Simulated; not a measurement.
This script makes vertical energies of changing the electron count of CH6AlBSi, SMILES [BH]1C[SiH2][AlH]1 with the program through its Python package.

`ip.py`:
```python
'''Vertical ionisation energy of CH6AlBSi.'''

import dft as az


def single_point(molecule, charge=0, unpaired=0):
    calc = molecule.calculation().basis(gaussian='6-31G*').functional('b3lyp')
    if charge:
        calc = calc.charge(charge)
    if unpaired:
        calc = calc.spin('collinear', total=unpaired)
    report = calc.run(threads=1).report
    if report['published_state_doubts']:
        print('  doubts:', report['published_state_doubts'])
    return report['free_energy_ev']

GEOMETRY = '''
B     0.38890    1.36550    0.30350
C     0.36200   -0.04170    1.00140
Si   -0.33390   -1.26460   -0.23690
Al   -0.38850    0.62970   -1.49280
H     0.65220    2.49090    0.61350
H    -0.27310   -0.00920    1.90820
H     1.43380   -0.30380    1.28070
H     0.76360   -2.19650   -0.68930
H    -1.59220   -1.80830    0.23370
H    -0.92970    1.08680   -2.91900
'''


def main() -> None:
    system = az.Crystal.molecule()
    for line in GEOMETRY.strip().splitlines():
        symbol, *xyz = line.split()
        system = system.atom(symbol, [float(v) for v in xyz])

    # delta-SCF style differences, no relaxation
    parent = single_point(system, 0, 0)
    cation = single_point(system, 1, 1)
    print(f'E(N)   = {parent:.5f} eV')
    print(f'E(N-1) = {cation:.5f} eV  (1 unpaired)')
    print(f'vertical ionisation energy {cation - parent:.3f} eV')


if __name__ == '__main__':
    main()
```

What does it cost to change the electron count at this fixed geometry?

At this unrelaxed geometry removing an electron costs 7.99 eV.

The output:

Output of `python ip.py`:
```text
E(N)   = -16283.31876 eV
E(N-1) = -16275.32921 eV  (1 unpaired)
vertical ionisation energy 7.990 eV
```

Reading the output:
- Total energies depend on the basis set; only differences at equal settings carry meaning.
- The geometry is a force-field or estimated start, not a minimum of this method, and the basis set is short of its limit. All parts are taken at fixed geometry, without zero-point energy. At an unrelaxed start these energies can be a whole eV from those at the minimum, and a small affinity can change sign.
- b3lyp holds the VWN-RPA fit, as in Gaussian; the form of ORCA and Turbomole is b3lyp5.
- The whole script took 13 s on 1 thread of Arm Neoverse V1, with other jobs on the host, peak memory 0.27 GiB.
